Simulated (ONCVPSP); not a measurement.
# An ONCV potential for nitrogen, from input to tests

Do these settings give a usable potential? It is generated, then checked for transferability, scattering, ghosts and hardness.

Method: ONCVPSP 4.0.1, PBEsol, scalar-relativistic.

### 1 The atom and the settings

The settings as typed:

| Item | Value |
| --- | --- |
| element | nitrogen (N, Z = 7) |
| type | optimised norm-conserving Vanderbilt (ONCV) |
| frozen core | [He] |
| valence charge | 5 |
| reference configuration | 2s1.75 2p3.25 |
| partial waves | 2s: rc 1.15 bohr, ncon 5, nbas 8, qcut 5.4 1/bohr, 2 projectors, debl 2.2 Ha; 2p: rc 1.75 bohr, ncon 5, nbas 8, qcut 8.9 1/bohr, 1 projector |
| local potential | polynomial inside 1.10 bohr (lpopt 5, dvloc0 0 Ha) |
| core correction | not asked for |

### 2 Generating the potential

Input file N.dat:

```
# ATOM AND REFERENCE CONFIGURATION
# atsym  z   nc   nv     iexc    psfile
  N 7.00    1    2  -116133      upf
#
#   n    l    f
    1    0    2.00
    2    0    1.75
    2    1    3.25
#
# PSEUDOPOTENTIAL AND OPTIMIZATION
# lmax
    1
#
#   l,   rc,      ep,       ncon, nbas, qcut
    0    1.15    0.00    5    8    5.40
    1    1.75    0.00    5    8    8.90
#
# LOCAL POTENTIAL
# lloc, lpopt,  rc(5),   dvloc0
    4    5    1.10    0.00
#
# VANDERBILT-KLEINMAN-BYLANDER PROJECTORs
# l, nproj, debl
    0    2    2.20
    1    1    2.80
#
# MODEL CORE CHARGE
# icmod, fcfact, rcfact
    0    0.00    0.00
#
# LOG DERIVATIVE ANALYSIS
# epsh1, epsh2, depsh
   -2.00    5.00    0.02
#
# OUTPUT GRID
# rlmax, drl
    6.00    0.01
#
# TEST CONFIGURATIONS
# ncnf
    4
# nvcnf
#   n    l    f
    2
    2    0    2.00
    2    1    3.00
#
    2
    2    0    2.00
    2    1    2.00
#
    2
    2    0    2.00
    2    1    1.00
#
    2
    2    0    2.00
    2    1    0.00
#
```

Command:

```sh
$ oncvpsp.x < N.dat > N.out
```

Output in N.out (without the consistency checks and plot data):

```text
ONCVPSP  (Optimized Norm-Conservinng Vanderbilt PSeudopotential)
scalar-relativistic version 4.0.1

#   n    l    f        energy (Ha)
    1    0    2.00    -1.4085869E+01
    2    0    1.75    -6.8255338E-01
    2    1    3.25    -2.6261549E-01

Reference configufation results
  iterations    23
  all-electron total energy (Ha)   -5.41367636D+01

Begin loop to  construct optimized pseudo wave functions
and semi-local pseudopoentials for all angular momenta

   Wellstate for l =  0  n =  4
     eigenvalue =   1.5174
     asymptotic potential =   2.0174
     half-point radius =  3.9331

Calculating optimized projector #   1

 for l=   0

    Fraction of norm inside rc  0.447116
    Optimizing pswf for qcut=   5.39 a_B^-1,  ecut=  14.51 Ha
    Residual kinetic energy error=  1.20D-02 Ha

    Energy error per electron        Cutoff
         Ha          eV             Ha
         0.01000     0.27211       15.53
         0.00100     0.02721       89.82
         0.00010     0.00272      118.31
         0.00001     0.00027      134.88

Calculating optimized projector #   2

 for l=   0

    Fraction of norm inside rc  0.069913
    Optimizing pswf for qcut=   5.39 a_B^-1,  ecut=  14.51 Ha
    Residual kinetic energy error=  5.81D-03 Ha

    Energy error per electron        Cutoff
         Ha          eV             Ha
         0.01000     0.27211       11.78
         0.00100     0.02721       22.73
         0.00010     0.00272       80.63
         0.00001     0.00027      144.71

Calculating optimized projector #   1

 for l=   1

    Fraction of norm inside rc  0.706545
    Optimizing pswf for qcut=   8.90 a_B^-1,  ecut=  39.63 Ha
    Residual kinetic energy error=  2.86D-07 Ha

    Energy error per electron        Cutoff
         Ha          eV             Ha
         0.01000     0.27211       18.57
         0.00100     0.02721       25.04
         0.00010     0.00272       30.21
         0.00001     0.00027       34.28

Construct Vanderbilt / Kleinmman-Bylander projectors

B matrix Hermiticity error, ll=   0
   1   2   -9.4663E-05

  Orthonormal projector coefficients  1.6953E+01  4.7454E+00

Pseudoatom total energy   -9.476672

Diagnostic tests using Vanderbilt-Kleinman-Bylander pseudopotentials
  1 or more projectors used as specified by nproj input data

   l    rcore       rmatch      e in        delta e   norm test  slope test

   0   1.1507464   1.1856856  -0.6825534  -0.0000085   1.0000385   1.0000667
   0   1.1507464   1.1856856   1.5174466   0.0000024   1.0001642   1.0001642

   1   1.7596904   1.8131184  -0.2626155  -0.0000014   0.9999986   1.0000063

 Testing for bound ghosts
   n   l    E NL Schr. Eq   E Basis Diag.   E Cutoff

   1   0       -0.682562       -0.667637    197.10

   2   1       -0.262617       -0.260191     71.68

 Testing for highly-localized positive-energy ghosts
       l    <radius>/rc     E Basis Diag.   E Cutoff

Test configuration 0

   n   l     f        eae           eps        diff
   1   0  2.0000  -14.08586852
   2   0  1.7500   -0.68255338   -0.68256191   -8.52D-06
   2   1  3.2500   -0.26261549   -0.26261685   -1.36D-06

    Total energies and differences
      AE_ref= -5.41367636D+01  AE_tst= -5.41367636D+01  dif=  0.00D+00
      PS_ref= -9.47667186D+00  PS_tst= -9.47667186D+00  dif= -7.11D-15
      PSP excitation error=  7.11D-15

Test configuration 1

   n   l     f        eae           eps        diff
   1   0  2.0000  -14.07826094
   2   0  2.0000   -0.67823740   -0.67825266   -1.53D-05
   2   1  3.0000   -0.25857614   -0.25834964    2.27D-04

    Total energies and differences
      AE_ref= -5.41367636D+01  AE_tst= -5.42417131D+01  dif= -1.05D-01
      PS_ref= -9.47667186D+00  PS_tst= -9.58165322D+00  dif= -1.05D-01
      PSP excitation error=  3.19D-05

Test configuration 2

   n   l     f        eae           eps        diff
   1   0  2.0000  -14.70031204
   2   0  2.0000   -1.18720198   -1.18725195   -5.00D-05
   2   1  2.0000   -0.75697434   -0.75470852    2.27D-03

    Total energies and differences
      AE_ref= -5.41367636D+01  AE_tst= -5.37448299D+01  dif=  3.92D-01
      PS_ref= -9.47667186D+00  PS_tst= -9.08568517D+00  dif=  3.91D-01
      PSP excitation error=  9.47D-04

Test configuration 3

   n   l     f        eae           eps        diff
   1   0  2.0000  -15.51414266
   2   0  2.0000   -1.79931263   -1.79627213    3.04D-03
   2   1  1.0000   -1.37310305   -1.36192556    1.12D-02

    Total energies and differences
      AE_ref= -5.41367636D+01  AE_tst= -5.26887532D+01  dif=  1.45D+00
      PS_ref= -9.47667186D+00  PS_tst= -8.03543256D+00  dif=  1.44D+00
      PSP excitation error=  6.77D-03

Test configuration 4

   n   l     f        eae           eps        diff
   1   0  2.0000  -16.50284249
   2   0  2.0000   -2.49361961   -2.47853822    1.51D-02

    Total energies and differences
      AE_ref= -5.41367636D+01  AE_tst= -5.09657752D+01  dif=  3.17D+00
      PS_ref= -9.47667186D+00  PS_tst= -6.33401860D+00  dif=  3.14D+00
      PSP excitation error=  2.83D-02
```

Run time: 2.1 s. Hardware: 1 thread of Intel Xeon Platinum 8375C at 2.90GHz, shared host.

All-electron and pseudo partial waves u(r) = r·R(r), from the program's wave files:

```csv
r (bohr),2p AE,2p PS
0.088,0.0586,0.0254
0.175,0.1761,0.0964
0.262,0.3058,0.2026
0.350,0.4278,0.3304
0.438,0.5319,0.4619
0.525,0.6152,0.5806
0.612,0.6796,0.6778
0.700,0.7266,0.7485
0.788,0.7575,0.7915
0.875,0.7745,0.8103
0.962,0.7806,0.8111
1.050,0.7776,0.7997
1.138,0.7675,0.7812
1.225,0.7521,0.7593
1.312,0.7326,0.7358
1.400,0.7099,0.7110
1.487,0.6853,0.6856
1.575,0.6591,0.6591
1.662,0.6323,0.6323
1.750,0.6048,0.6048
1.838,0.5773,0.5773
1.925,0.5503,0.5503
2.012,0.5237,0.5237
2.100,0.4975,0.4975
2.188,0.4720,0.4720
2.275,0.4475,0.4475
```

### 3 Transferability, from the output's test configurations

The tests as a table, with energies relative to 2s1.75 2p3.25.

| valence configuration | charge | ΔE all-electron (eV) | error AE − PS (meV) |
| --- | --- | --- | --- |
| 2s2 2p3 | 0 | -2.856 | +0.9 |
| 2s2 2p2 | +1 | 10.665 | +26 |
| 2s2 2p1 | +2 | 39.402 | +184 |
| 2s2 2p0 | +3 | 86.286 | +770 |

### 4 Does it scatter like the atom?

Taken from the files of the generation run. The phase is arctan(r·R′/R) of the radial function R, unwrapped, with energies in Ha. A pole is an energy at which the radial function vanishes at the test radius. The pseudo phase is shifted by a multiple of π to meet the all-electron one at the reference energy. Levels narrower than the energy grid can be missing from the poles. The last column is the largest difference on the grid between −0.5 and +0.5 Ha.

| channel | radius (bohr) | reference (Ha) | poles AE | poles PS | window around the reference with phases within 0.05 rad (Ha) | largest difference near zero (rad) |
| --- | --- | --- | --- | --- | --- | --- |
| s | 1.16 | -0.68 | 2.63 | 2.63 | the whole range | 0.000 |
| p | 1.78 | -0.26 | 0.31 | 0.31 | below 1.4 | 0.003 |

Phases (rad) along the scan:

```csv
E (Ha),p AE,p PS,s AE,s PS
-1.98,1.130,1.131,0.068,0.068
-1.62,1.037,1.039,-0.252,-0.252
-1.26,0.867,0.869,-0.559,-0.559
-0.90,0.466,0.469,-0.809,-0.809
-0.54,-0.479,-0.477,-0.997,-0.997
-0.18,-1.206,-1.206,-1.134,-1.134
0.18,-1.503,-1.501,-1.237,-1.237
0.54,-1.675,-1.669,-1.316,-1.316
0.90,-1.825,-1.812,-1.379,-1.379
1.26,-2.018,-1.985,-1.430,-1.430
1.62,-2.365,-2.270,-1.474,-1.474
1.98,-3.083,-2.845,-1.512,-1.512
2.34,-3.843,-3.628,-1.545,-1.545
2.70,-4.210,-4.090,-1.576,-1.576
3.06,-4.386,-4.310,-1.605,-1.605
3.42,-4.487,-4.432,-1.634,-1.634
3.78,-4.555,-4.509,-1.661,-1.662
4.14,-4.604,-4.564,-1.690,-1.690
4.50,-4.644,-4.605,-1.719,-1.720
4.86,-4.677,-4.638,-1.751,-1.752
```

### 5 Plane-wave cutoff and ghosts

Read off the output, the cutoffs (Ha) at which the residual kinetic energy of the hardest occupied pseudo-wave falls to 1 and 0.1 mHa per electron: 90 Ha and 118 Ha.

The program's own ghost test: no bound ghost flagged; no localised positive-energy state flagged.

Cutoff (Ha) at which the first wave of each channel reaches a given error (Ha per electron):

```csv
error,s,p
1.0e-02,15.5,18.6
3.2e-03,40.1,22.0
1.0e-03,89.8,25.0
3.2e-04,106.7,27.8
1.0e-04,118.3,30.2
3.2e-05,127.5,32.4
1.0e-05,134.9,34.3
```

### 6 Summary of results

```
                                                quantity                  value
  cutoffs for 1 and 0.1 mHa per electron, occupied waves       90 Ha and 118 Ha
                                            bound ghosts             none found
                                          GHOST(+) flags     none at low energy
                            largest test error (AE − PS)  +770 meV, for 2s2 2p0
largest phase difference near zero energy, channels read              0.003 rad
```

In words: The worst unpolarised test, 2s2 2p0, is off by 770 meV on 86.3 eV; by total energies transferability rates as poor. That test lies far up in energy; among those under 40 eV, nearer to bonding, the largest error is 184 meV. It counts as very hard, with 90 Ha needed at the looser tolerance. At the looser tolerance the 2s wave is the slowest; 2p needs 25 Ha. The program's ghost test flags no bound state. Near zero energy the phases of the channels with partial waves agree within 0.003 rad. These are tests on the free atom; a crystal test is still owed.
